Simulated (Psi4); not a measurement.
# doublet C6H12S+: levels of theory compared

Aim: a comparison of 3 runs (U-revPBE/def2-SVP, UBLYP/def2-SVP, UTPSS/def2-SVP) of doublet C6H12S+. 

Program for the calculation: Psi4 1.11.

2 further runs of the same task are left out: 1 that didn't finish, 1 set aside as unsound or not needed. Runs told in other sessions of the task aren't counted.

## (1) The molecule

C6H12S+ has 19 atoms, charge +1, and is taken as a doublet. As SMILES of the parent species, `SC1CCCCC1`. Geometry: relaxed at PBE0-D4/def2-TZVP. This is one conformer, not always the lowest. That shape belongs to the parent species and isn't relaxed for this state.

Some bond lengths: S1–C2 1.816 Å, C2–C3 1.522 Å, C3–C4 1.524 Å, C4–C5 1.522 Å, C5–C6 1.522 Å, C2–C7 1.522 Å, C6–C7 1.524 Å, S1–H8 1.344 Å, C2–H9 1.097 Å, C3–H10 1.097 Å, C3–H11 1.093 Å, C4–H12 1.097 Å, C4–H13 1.094 Å, C5–H14 1.097 Å, C5–H15 1.094 Å, C6–H16 1.097 Å. Some angles: S1–C2–C3 112.5°, S1–C2–C7 112.5°, C3–C2–C7 111.4°, C2–C3–C4 111.3°, C3–C4–C5 111.5°, C4–C5–C6 111.1°, C5–C6–C7 111.5°, C2–C7–C6 111.3°, S1–C2–H9 102.7°, C3–C2–H9 108.6°.

## (2) The energy at U-revPBE/def2-SVP (density fitting) (run 1)

job.py

```python
import psi4

psi4.set_memory(2200000000)
psi4.set_num_threads(1)
psi4.core.set_output_file('c6h12s.out', False)

m = psi4.geometry("""
1 2
S      5.59428853     0.99577228     0.36509509
C      2.30561705     0.61268700    -0.53862864
C      1.43354624    -2.12376871    -0.38648679
C     -1.29693794    -2.40085925    -1.26048512
C     -3.05508243    -0.66387968     0.20964622
C     -2.17847628     2.07038394     0.05211865
C      0.55036384     2.35578928     0.92855473
H      5.31570510     0.23434494     2.77175579
H      2.30983114     1.19757614    -2.52818899
H      1.59674299    -2.75922691     1.58090708
H      2.69251958    -3.32191176    -1.50091497
H     -1.41489464    -1.94301640    -3.27935513
H     -1.89694488    -4.36997277    -1.07117236
H     -3.09147856    -1.25447579     2.19701449
H     -4.99139030    -0.83956752    -0.49227366
H     -2.33553141     2.72657244    -1.90852890
H     -3.40768643     3.29267770     1.17831983
H      0.68200216     1.88044757     2.94294608
H      1.18776846     4.31040860     0.73965770
units au
symmetry c1
""")

psi4.set_options({
    'basis': 'def2-SVP',
    'reference': 'uks',
    'puream': True,
    'e_convergence': 1e-09,
    'd_convergence': 1e-08,
    'scf_type': 'df',
    'dft_radial_points': 99,
    'dft_spherical_points': 590,
    'maxiter': 100,
})

energy_value = psi4.energy("REVPBE", molecule=m)
print('E =', round(energy_value, 9))
```

Run with:

```bash
$ python job.py
```

c6h12s.out:

```text
[...]
  Running in c1 symmetry.
[...]
  Nuclear repulsion =  385.658289402160847
[...]
  Multiplicity = 2
[...]
  Nalpha       = 32
  Nbeta        = 31
[...]
    Number of basis functions: 162
[...]
   @DF-UKS iter   1:  -632.51351924861274    8.36100e-01   7.16746e-03 DIIS/ADIIS
[...]
   @DF-UKS iter  18:  -633.30877135561934   -1.36424e-12   1.98571e-09 DIIS
[...]
   @S^2 Observed:                7.517430789E-01
[...]
  @DF-UKS Final Energy:  -633.30877135561934
   => Energetics <=
    Nuclear Repulsion Energy =            385.6582894021608467
    One-Electron Energy =               -1618.3614875387065695
    Two-Electron Energy =                 661.6986775931608236
    DFT Exchange-Correlation Energy =     -62.3042508122344358
    Empirical Dispersion Energy =           0.0000000000000000
    VV10 Nonlocal Energy =                  0.0000000000000000
    Total Energy =                       -633.3087713556193421
  UHF NO Occupations:
  HONO-2 :   30  A 1.9998653
  HONO-1 :   31  A 1.9994986
[...]
 Multipole Moments:
 ------------------------------------------------------------------------------------
     Multipole            Electronic (a.u.)      Nuclear  (a.u.)        Total (a.u.)
 ------------------------------------------------------------------------------------
 L = 1.  Multiply by 2.5417464519 to convert [e a0] to [Debye]
 Dipole X            :          9.9057621           -9.2245171            0.6812450
 Dipole Y            :          1.9423543           -1.9064457            0.0359086
 Dipole Z            :          0.0362561            0.2989734            0.3352295
 Magnitude           :                                                    0.7601072
[...]
```

On the terminal:

```text
E = -633.308771356
```

It took 3.7 min on 1 thread of Intel Xeon Platinum 8259CL at 2.50GHz (Skylake/Cascade Lake), shared host; peak memory 1.7 GiB.

## (3) Energy and forces at UBLYP/def2-SVP (density fitting) (run 2)

c6h12s.xyz

```xyz
19
C6H12S
S      2.960370     0.526940     0.193200
C      1.220080     0.324220    -0.285030
C      0.758600    -1.123850    -0.204520
C     -0.686310    -1.270480    -0.667020
C     -1.616680    -0.351310     0.110940
C     -1.152800     1.095600     0.027580
C      0.291240     1.246630     0.491370
H      2.812950     0.124010     1.466750
H      1.222310     0.633730    -1.337860
H      0.844960    -1.460120     0.836580
H      1.424820    -1.757880    -0.794250
H     -0.748730    -1.028200    -1.735360
H     -1.003820    -2.312490    -0.566840
H     -1.635940    -0.663840     1.162610
H     -2.641330    -0.444280    -0.260500
H     -1.235910     1.442840    -1.009950
H     -1.803270     1.742410     0.623540
H      0.360900     0.995090     1.557340
H      0.628540     2.280970     0.391410
```

job.py

```python
import psi4

psi4.set_memory('2200 MB')
psi4.set_num_threads(1)
psi4.set_output_file('psi4.out', False)

with open('c6h12s.xyz') as f:
    atoms = ''.join(f.readlines()[2:])
geom = psi4.geometry('1 2\n' + atoms + 'symmetry c1\nno_reorient\nno_com')

psi4.set_options({
    'basis': 'def2-SVP',
    'reference': 'uks',
    'puream': True,
    'e_convergence': 1e-09,
    'd_convergence': 1e-08,
    'scf_type': 'df',
    'dft_radial_points': 99,
    'dft_spherical_points': 590,
    'maxiter': 100,
})

E, wfn = psi4.gradient("blyp", return_wfn=True)
psi4.oeprop(wfn, "MAYER_INDICES", "MULLIKEN_CHARGES", "WIBERG_LOWDIN_INDICES", title="BLYP")
print('gradient / Eh bohr^-1')
print(E.np.round(6))
print(f'energy = {wfn.energy():.10f} Eh')
for k, v in sorted(psi4.core.scalar_variables().items()):
    print(f'{k:45s} {v:18.10f}')
```

Run with:

```bash
$ python job.py
```

psi4.out:

```text
[...]
  Running in c1 symmetry.
[...]
  Nuclear repulsion =  385.658289368280975
[...]
  Multiplicity = 2
[...]
  Nalpha       = 32
  Nbeta        = 31
[...]
    Number of basis functions: 162
[...]
   @DF-UKS iter   1:  -632.37774296875773    9.00362e-01   7.69068e-03 ADIIS/DIIS
[...]
   @DF-UKS iter  16:  -633.29380861624634   -7.04858e-12   8.54142e-09 DIIS
[...]
   @S^2 Observed:                7.515001535E-01
[...]
  @DF-UKS Final Energy:  -633.29380861624634
   => Energetics <=
    Nuclear Repulsion Energy =            385.6582893682809754
    One-Electron Energy =               -1618.3887105066187360
    Two-Electron Energy =                 661.7406540076833608
    DFT Exchange-Correlation Energy =     -62.3040414855918883
    Empirical Dispersion Energy =           0.0000000000000000
    VV10 Nonlocal Energy =                  0.0000000000000000
    Total Energy =                       -633.2938086162463378
  UHF NO Occupations:
  HONO-2 :   30  A 1.9998842
  HONO-1 :   31  A 1.9995881
[...]
 Multipole Moments:
 ------------------------------------------------------------------------------------
     Multipole            Electronic (a.u.)      Nuclear  (a.u.)        Total (a.u.)
 ------------------------------------------------------------------------------------
 L = 1.  Multiply by 2.5417464519 to convert [e a0] to [Debye]
 Dipole X            :        -70.7235545           72.7094426            1.9858881
 Dipole Y            :        -13.8918193           14.1883283            0.2965090
 Dipole Z            :         -0.1763022            0.5000026            0.3237004
 Magnitude           :                                                    2.0338267
[...]
```

On the terminal:

```text
gradient / Eh bohr^-1
[[-0.003563 -0.004205  0.011931]
 [-0.014569 -0.008754  0.020031]
 [ 0.001897  0.024493 -0.007137]
 [-0.005259 -0.015801  0.006502]
 [ 0.013407  0.004549 -0.006497]
 [-0.009763  0.00705   0.013212]
 [ 0.009611 -0.014656 -0.018627]
 [ 0.00023   0.004445 -0.014986]
 [-0.002208 -0.002996  0.008721]
 [-0.000219  0.004332 -0.008898]
 [-0.005895  0.004973  0.006284]
 [ 0.00045  -0.000415  0.009372]
 [ 0.001885  0.012319 -0.004401]
 [ 0.001505  0.002913 -0.008911]
 [ 0.008336  0.000802  0.002867]
 [ 0.001238 -0.00441   0.008198]
 [ 0.005619 -0.006621 -0.00996 ]
 [ 0.000399  0.001197 -0.00982 ]
 [-0.003098 -0.009214  0.002119]]
energy = -633.2938086162 Eh
CURRENT ENERGY                                   -633.2938086162
CURRENT REFERENCE ENERGY                         -633.2938086162
DD SOLVATION ENERGY                                 0.0000000000
DFT FUNCTIONAL TOTAL ENERGY                      -633.2938086162
DFT TOTAL ENERGY                                 -633.2938086162
DFT VV10 ENERGY                                     0.0000000000
DFT XC ENERGY                                     -62.3040414856
GRID ELECTRONS ALPHA                               31.9999995416
GRID ELECTRONS BETA                                30.9999995792
GRID ELECTRONS TOTAL                               62.9999991209
NUCLEAR REPULSION ENERGY                          385.6582893683
ONE-ELECTRON ENERGY                             -1618.3887105066
PCM POLARIZATION ENERGY                             0.0000000000
PE ENERGY                                           0.0000000000
SCF ITERATION ENERGY                             -633.2938086162
SCF ITERATIONS                                     16.0000000000
SCF TOTAL ENERGY                                 -633.2938086162
TWO-ELECTRON ENERGY                               661.7406540077
XC GRID RADIAL POINTS                              99.0000000000
XC GRID SPHERICAL POINTS                          590.0000000000
XC GRID TOTAL POINTS                          1014178.0000000000
```

It took 3.7 min on 1 thread of Intel Xeon Platinum 8259CL at 2.50GHz (Skylake/Cascade Lake), shared host; peak memory 1.7 GiB.

## (4) Energy and gradient at UTPSS/def2-SVP (density fitting) (run 3)

run.py

```python
import psi4

psi4.set_memory(2200000000)
psi4.set_num_threads(1)
psi4.set_output_file('run.log', False)

molecule = psi4.geometry("""
1 2
S
C 1 1.816152
C 2 1.521957 1 112.50858
C 3 1.524195 2 111.27975 1 -177.61429
C 4 1.521737 3 111.49056 2 -55.16753
C 5 1.521737 4 111.097 3 55.17975
C 2 1.521966 3 111.38344 4 54.99252
H 1 1.343881 2 96.37054 3 -63.39692
H 2 1.097384 3 108.6459 4 -64.64446
H 3 1.097463 2 108.53317 9 174.86128
H 3 1.092531 10 106.63411 2 118.22853
H 4 1.097245 5 109.2451 6 -65.54924
H 4 1.093907 12 106.43859 5 119.38873
H 5 1.097295 6 109.18783 7 65.3018
H 5 1.093855 14 106.54697 6 -119.1776
H 6 1.097247 5 109.24524 15 -57.18022
H 6 1.093912 16 106.43859 5 -119.38915
H 7 1.097459 2 108.53257 9 -174.86145
H 7 1.09253 18 106.63458 2 -118.22772
symmetry c1
no_reorient
no_com
""")

options = {'reference': 'uks', 'puream': True, 'e_convergence': 1e-09, 'd_convergence': 1e-08, 'scf_type': 'df', 'dft_radial_points': 99, 'dft_spherical_points': 590, 'maxiter': 100}
psi4.set_options(options)

e_tot, wfn = psi4.gradient("tpss/def2-SVP", return_wfn=True)
psi4.oeprop(wfn, "WIBERG_LOWDIN_INDICES", "LOWDIN_CHARGES", "MULLIKEN_CHARGES", title="TPSS")
print('gradient / Eh bohr^-1')
print(e_tot.np.round(6))
print(f'energy = {wfn.energy():.10f} Eh')
```

Run with:

```bash
$ python run.py
```

run.log:

```text
[...]
  Running in c1 symmetry.
[...]
  Nuclear repulsion =  385.658315623625583
[...]
  Multiplicity = 2
[...]
  Nalpha       = 32
  Nbeta        = 31
[...]
    Number of basis functions: 162
[...]
   @DF-UKS iter   1:  -632.77433956353616    7.50578e-01   6.98242e-03 ADIIS/DIIS
[...]
   @DF-UKS iter  17:  -633.52565242961975   -7.04858e-12   4.65538e-09 DIIS
[...]
   @S^2 Observed:                7.523808902E-01
[...]
  @DF-UKS Final Energy:  -633.52565242961975
   => Energetics <=
    Nuclear Repulsion Energy =            385.6583156236255832
    One-Electron Energy =               -1618.2998909114839989
    Two-Electron Energy =                 661.6657676918107427
    DFT Exchange-Correlation Energy =     -62.5498448335720951
    Empirical Dispersion Energy =           0.0000000000000000
    VV10 Nonlocal Energy =                  0.0000000000000000
    Total Energy =                       -633.5256524296197540
  UHF NO Occupations:
  HONO-2 :   30  A 1.9998394
  HONO-1 :   31  A 1.9992886
[...]
 Multipole Moments:
 ------------------------------------------------------------------------------------
     Multipole            Electronic (a.u.)      Nuclear  (a.u.)        Total (a.u.)
 ------------------------------------------------------------------------------------
 L = 1.  Multiply by 2.5417464519 to convert [e a0] to [Debye]
 Dipole X            :         -2.4449916            2.5753404            0.1303488
 Dipole Y            :          1.2245363           -1.2898101           -0.0652738
 Dipole Z            :         -9.7669662            8.9732736           -0.7936927
 Magnitude           :                                                    0.8069693
[...]
```

On the terminal:

```text
gradient / Eh bohr^-1
[[ 0.007575 -0.003794 -0.005408]
 [ 0.023091 -0.011566  0.008259]
 [-0.004874  0.026029 -0.001323]
 [ 0.005648 -0.016897  0.003974]
 [-0.009202  0.004607 -0.010021]
 [ 0.016913  0.005595  0.003973]
 [-0.023757 -0.011684 -0.00132 ]
 [-0.010198  0.005108  0.002852]
 [ 0.00599  -0.003     0.001212]
 [-0.005719  0.004088  0.001135]
 [ 0.006409  0.002339  0.002312]
 [ 0.006034 -0.001237 -0.001733]
 [-0.003057  0.009704 -0.000155]
 [-0.005853  0.002932  0.000379]
 [ 0.000733 -0.000366 -0.005696]
 [ 0.004603 -0.00409  -0.001733]
 [-0.009599 -0.003362 -0.000154]
 [-0.006701  0.002132  0.001135]
 [ 0.001965 -0.006534  0.002311]]
energy = -633.5256524296 Eh
```

Wall time 11 min (1 thread of Intel Xeon Platinum 8259CL at 2.50GHz (Skylake/Cascade Lake), shared host); peak memory 1.8 GiB.

## (5) All runs side by side

| run | level | task | energy (Eh) | HOMO energy (eV) | LUMO energy (eV) | ⟨S²⟩ | wall time |
| --- | --- | --- | --- | --- | --- | --- | --- |
| 1 | U-revPBE/def2-SVP (density fitting) | energy | -633.308771 | -11.99 | -11.45 | 0.752 | 3.7 min |
| 2 | UBLYP/def2-SVP (density fitting) | gradient | -633.293809 | -11.91 | -11.37 | 0.751 | 3.7 min |
| 3 | UTPSS/def2-SVP (density fitting) | gradient | -633.525652 | -12.15 | -11.50 | 0.752 | 11 min |

## (6) Results

```
                                 quantity          value
                      run 3: total energy  -633.52565 Eh
run 3: HOMO energy (highest over α and β)      -12.15 eV
 run 3: LUMO energy (lowest over α and β)      -11.50 eV
                              run 3: ⟨S²⟩          0.752
          run 3: largest force on an atom     1.394 eV/Å
```

What this shows: Totals of different functionals can't be ranked against each other. All runs together took 18 min, the longest 11 min.
